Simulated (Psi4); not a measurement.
# One shape, several levels: doublet C6H10OS+

We compute a comparison of 3 runs (U-r2SCAN/def2-SVP, UM06-L/def2-SVP, UPBE0/def2-SVP) of doublet C6H10OS+. 

Program for the calculation: Psi4 1.11.

**1. The molecule**

C6H10OS+ has 18 atoms, charge +1, and is taken as a doublet. As SMILES of the parent species, `CS/C(C)=C/C(C)=O`. The coordinates come from a PBE0-D4/def2-TZVP relaxation. This is one conformer, not always the lowest. That shape belongs to the parent species and isn't relaxed for this state.

Some bond lengths: C1–S2 1.795 Å, S2–C3 1.747 Å, C3–C4 1.488 Å, C3–C5 1.350 Å, C5–C6 1.466 Å, C6–C7 1.510 Å, C6–O8 1.217 Å, C1–H9 1.089 Å, C1–H10 1.090 Å, C1–H11 1.089 Å, C4–H12 1.093 Å, C4–H13 1.087 Å, C4–H14 1.093 Å, C5–H15 1.087 Å, C7–H16 1.094 Å, C7–H17 1.088 Å. Some angles: C1–S2–C3 105.1°, S2–C3–C4 119.1°, S2–C3–C5 115.7°, C4–C3–C5 125.2°, C3–C5–C6 127.2°, C5–C6–C7 114.3°, C5–C6–O8 125.3°, C7–C6–O8 120.4°, S2–C1–H9 112.1°, S2–C1–H10 104.9°.

**2. The energy at U-r2SCAN/def2-SVP (density fitting) (run 1)**

File run.py:

```python
import psi4

psi4.set_memory('2200 MB')
psi4.set_num_threads(1)
psi4.core.set_output_file('psi4.out', False)

geom = psi4.geometry("""
1 2
C      2.968150     1.419400     0.061950
S      1.266720     1.721710    -0.421840
C      0.410840     0.252630    -0.018320
C      1.164200    -0.882240     0.581710
C     -0.911740     0.252170    -0.289280
C     -1.863690    -0.838910    -0.057560
C     -3.281520    -0.524730    -0.470230
O     -1.588160    -1.922930     0.422700
H      3.064580     1.247130     1.133310
H      3.499630     2.337010    -0.192370
H      3.411890     0.594690    -0.494530
H      1.963430    -1.209070    -0.089090
H      0.489530    -1.712980     0.770790
H      1.635940    -0.576460     1.519470
H     -1.338300     1.150370    -0.728030
H     -3.319850    -0.276330    -1.534860
H     -3.922050    -1.380920    -0.268510
H     -3.649590     0.349440     0.074720
symmetry c1
no_reorient
no_com
""")

psi4.set_options({
    'basis': 'def2-SVP',
    'reference': 'uks',
    'puream': True,
    'e_convergence': 1e-09,
    'd_convergence': 1e-08,
    'scf_type': 'df',
    'dft_radial_points': 99,
    'dft_spherical_points': 590,
    'maxiter': 100,
})

result, w = psi4.energy('R2SCAN', return_wfn=True)
psi4.oeprop(w, 'LOWDIN_CHARGES', 'QUADRUPOLE', 'MULLIKEN_CHARGES')
print('E =', round(result, 9))
```

The run is started by

```
$ python run.py
```

psi4.out:

```text
[...]
  Running in c1 symmetry.
[...]
  Nuclear repulsion =  430.708453882763706
[...]
  Multiplicity = 2
[...]
  Nalpha       = 35
  Nbeta        = 34
[...]
    Number of basis functions: 166
[...]
   @DF-UKS iter   1:  -706.42408269690861    4.49019e-01   6.98476e-03 ADIIS/DIIS
[...]
   @DF-UKS iter  27:  -707.20155175752802   -1.70530e-12   3.28245e-09 DIIS
[...]
   @S^2 Observed:                7.718351785E-01
[...]
  @DF-UKS Final Energy:  -707.20155175752802
   => Energetics <=
    Nuclear Repulsion Energy =            430.7084538827637061
    One-Electron Energy =               -1809.0334426642998551
    Two-Electron Energy =                 741.1022647314907772
    DFT Exchange-Correlation Energy =     -69.9788277074827079
    Empirical Dispersion Energy =           0.0000000000000000
    VV10 Nonlocal Energy =                  0.0000000000000000
    Total Energy =                       -707.2015517575280228
  UHF NO Occupations:
  HONO-2 :   33  A 1.9960404
  HONO-1 :   34  A 1.9940343
[...]
  Mulliken Charges: (a.u.)
   Center  Symbol    Alpha    Beta     Spin     Total
       1     C     3.06864  3.09376 -0.02512 -0.16240
       2     S     8.10018  7.68185  0.41833  0.21797
       3     C     3.04294  3.19346 -0.15052 -0.23640
       4     C     2.99140  2.97289  0.01852  0.03571
       5     C     3.20244  2.73152  0.47092  0.06604
       6     C     2.91029  3.02861 -0.11832  0.06110
       7     C     3.04294  2.99815  0.04479 -0.04109
       8     O     4.21948  3.88669  0.33279 -0.10616
       9     H     0.43756  0.41703  0.02053  0.14541
      10     H     0.42467  0.42409  0.00058  0.15125
      11     H     0.43766  0.41852  0.01914  0.14382
[...]
```

The script printed:

```text
E = -707.201551758
```

Wall time 5 min (1 thread of INTEL XEON PLATINUM 8581C at 2.30GHz (Emerald Rapids), shared host); peak memory 1.7 GiB.

**3. Energy and gradient at UM06-L/def2-SVP (density fitting) (run 2)**

File calc.dat:

```
memory 2200 mb

molecule {
  1 2
  C
  S 1 r2
  C 2 r3 1 a3
  C 3 r4 2 a4 1 d4
  C 3 r5 4 a5 2 d5
  C 5 r6 3 a6 4 d6
  C 6 r7 5 a7 3 d7
  O 6 r8 5 a8 3 d8
  H 1 r9 2 a9 3 d9
  H 1 r10 9 a10 2 d10
  H 1 r11 9 a11 10 d11
  H 4 r12 3 a12 5 d12
  H 4 r13 12 a13 3 d13
  H 4 r14 13 a14 12 d14
  H 5 r15 3 a15 4 d15
  H 7 r16 6 a16 8 d16
  H 7 r17 16 a17 6 d17
  H 7 r18 17 a18 16 d18

  r2 = 1.794522
  r3 = 1.747442
  a3 = 105.09976
  r4 = 1.488461
  a4 = 119.08978
  d4 = -0.54636
  r5 = 1.350051
  a5 = 125.20353
  d5 = 179.9253
  r6 = 1.46641
  a6 = 127.19285
  d6 = -0.06785
  r7 = 1.509718
  a7 = 114.307
  d7 = 179.96504
  r8 = 1.217237
  a8 = 125.3114
  d8 = -0.01802
  r9 = 1.089398
  a9 = 112.06717
  d9 = -62.3985
  r10 = 1.090485
  a10 = 108.61931
  d10 = 115.45127
  r11 = 1.089368
  a11 = 110.27942
  d11 = 118.93232
  r12 = 1.093416
  a12 = 110.52075
  d12 = 120.70529
  r13 = 1.086766
  a13 = 109.39171
  d13 = 121.01121
  r14 = 1.093359
  a14 = 109.41527
  d14 = -117.06428
  r15 = 1.086839
  a15 = 117.72529
  d15 = 179.92598
  r16 = 1.093896
  a16 = 110.25463
  d16 = -121.18399
  r17 = 1.088132
  a17 = 109.78375
  d17 = -121.06894
  r18 = 1.093901
  a18 = 109.77779
  d18 = 117.29977
  symmetry c1
  no_reorient
  no_com
}

set {
  reference            uks
  puream               true
  e_convergence        1e-09
  d_convergence        1e-08
  scf_type             df
  dft_radial_points    99
  dft_spherical_points 590
  maxiter              100
}

E, wfn = gradient('m06-l/def2-SVP', return_wfn=True)
```

The run is started by

```
$ psi4 calc.dat calc.out -n 1
```

calc.out:

```text
[...]
  Running in c1 symmetry.
[...]
  Nuclear repulsion =  430.708461403332649
[...]
  Multiplicity = 2
[...]
  Nalpha       = 35
  Nbeta        = 34
[...]
    Number of basis functions: 166
[...]
   @DF-UKS iter   1:  -706.64538651087742    3.15722e-01   6.68481e-03 ADIIS/DIIS
[...]
   @DF-UKS iter  24:  -707.37260259252423   -2.02363e-11   4.07987e-09 DIIS
[...]
   @S^2 Observed:                7.625025101E-01
[...]
  @DF-UKS Final Energy:  -707.37260259252423
   => Energetics <=
    Nuclear Repulsion Energy =            430.7084614033326488
    One-Electron Energy =               -1809.1441329751726244
    Two-Electron Energy =                 741.2649144090684104
    DFT Exchange-Correlation Energy =     -70.2018454297526660
    Empirical Dispersion Energy =           0.0000000000000000
    VV10 Nonlocal Energy =                  0.0000000000000000
    Total Energy =                       -707.3726025925242311
  UHF NO Occupations:
  HONO-2 :   33  A 1.9979335
  HONO-1 :   34  A 1.9966170
[...]
 Multipole Moments:
 ------------------------------------------------------------------------------------
     Multipole            Electronic (a.u.)      Nuclear  (a.u.)        Total (a.u.)
 ------------------------------------------------------------------------------------
 L = 1.  Multiply by 2.5417464519 to convert [e a0] to [Debye]
 Dipole X            :         -0.0263170            0.0205203           -0.0057967
 Dipole Y            :          1.7263523           -0.6974332            1.0289191
 Dipole Z            :          1.5128571           -2.1239370           -0.6110799
 Magnitude           :                                                    1.1967150
[...]
```

Wall time 4.4 min (1 thread of INTEL XEON PLATINUM 8581C at 2.30GHz (Emerald Rapids), shared host); peak memory 1.7 GiB.

**4. Energy and forces at UPBE0/def2-SVP (density fitting) (run 3)**

File job.in:

```
memory 2200 MB

molecule {
  1 2
  C      5.60899060     2.68227726     0.11706853
  S      2.39375388     3.25356037    -0.79716207
  C      0.77637508     0.47740151    -0.03461978
  C      2.20001915    -1.66719198     1.09927258
  C     -1.72293890     0.47653224    -0.54665997
  C     -3.52186368    -1.58531014    -0.10877264
  C     -6.20117407    -0.99159599    -0.88860592
  O     -3.00118744    -3.63381106     0.79878723
  H      5.79121689     2.35673414     2.14164551
  H      6.61334224     4.41630885    -0.36352661
  H      6.44753767     1.12380123    -0.93452626
  H      3.71034496    -2.28481117    -0.16835570
  H      0.92507763    -3.23706306     1.45658200
  H      3.09147856    -1.08935152     2.87138215
  H     -2.52902047     2.17388424    -1.37577731
  H     -6.27360727    -0.52218802    -2.90046504
  H     -7.41160035    -2.60956060    -0.50741036
  H     -6.89672557     0.66034590     0.14120034
  units bohr
  symmetry c1
}

set reference uks
set puream true
set e_convergence 1e-09
set d_convergence 1e-08
set scf_type df
set dft_radial_points 99
set dft_spherical_points 590
set maxiter 100

e, wfn = gradient('pbe0/def2-SVP', return_wfn=True)
```

The run is started by

```
$ psi4 job.in job.out -n 1
```

job.out:

```text
[...]
  Running in c1 symmetry.
[...]
  Nuclear repulsion =  430.708453915964355
[...]
  Multiplicity = 2
[...]
  Nalpha       = 35
  Nbeta        = 34
[...]
    Number of basis functions: 166
[...]
   @DF-UKS iter   1:  -706.33901699224998    2.51799e-01   6.02099e-03 DIIS/ADIIS
[...]
   @DF-UKS iter  25:  -706.90413555300336   -1.80762e-11   7.57245e-09 DIIS
[...]
   @S^2 Observed:                7.773887067E-01
[...]
  @DF-UKS Final Energy:  -706.90413555300336
   => Energetics <=
    Nuclear Repulsion Energy =            430.7084539159643555
    One-Electron Energy =               -1808.9844343496415604
    Two-Electron Energy =                 724.1891336397717396
    DFT Exchange-Correlation Energy =     -52.8172887590979272
    Empirical Dispersion Energy =           0.0000000000000000
    VV10 Nonlocal Energy =                  0.0000000000000000
    Total Energy =                       -706.9041355530033570
  UHF NO Occupations:
  HONO-2 :   33  A 1.9971426
  HONO-1 :   34  A 1.9902638
[...]
 Multipole Moments:
 ------------------------------------------------------------------------------------
     Multipole            Electronic (a.u.)      Nuclear  (a.u.)        Total (a.u.)
 ------------------------------------------------------------------------------------
 L = 1.  Multiply by 2.5417464519 to convert [e a0] to [Debye]
 Dipole X            :         -0.3289770            1.8343718            1.5053947
 Dipole Y            :          2.4186478           -0.9893484            1.4292995
 Dipole Z            :         -1.0533951            0.8088360           -0.2445590
 Magnitude           :                                                    2.0901960
[...]
```

It took 2.3 min on 1 thread of INTEL XEON PLATINUM 8581C at 2.30GHz (Emerald Rapids), shared host; peak memory 1.5 GiB.

**5. Overview of the runs**

| run | level | task | energy (Eh) | HOMO energy (eV) | LUMO energy (eV) | ⟨S²⟩ | wall time |
| --- | --- | --- | --- | --- | --- | --- | --- |
| 1 | U-r2SCAN/def2-SVP (density fitting) | energy | -707.201552 | -10.82 | -10.56 | 0.772 | 5 min |
| 2 | UM06-L/def2-SVP (density fitting) | gradient | -707.372603 | -10.93 | -10.69 | 0.763 | 4.4 min |
| 3 | UPBE0/def2-SVP (density fitting) | gradient | -706.904136 | -11.73 | -10.02 | 0.777 | 2.3 min |

**6. Results**

| quantity | value |
| --- | --- |
| run 3: total energy | -706.90414 Eh |
| run 3: HOMO energy (highest over α and β) | -11.73 eV |
| run 3: LUMO energy (lowest over α and β) | -10.02 eV |
| run 3: ⟨S²⟩ | 0.777 |
| run 3: largest force on an atom | 2.856 eV/Å |

What this shows: Totals of different functionals can't be ranked against each other. All runs together took 12 min, the longest 5 min.
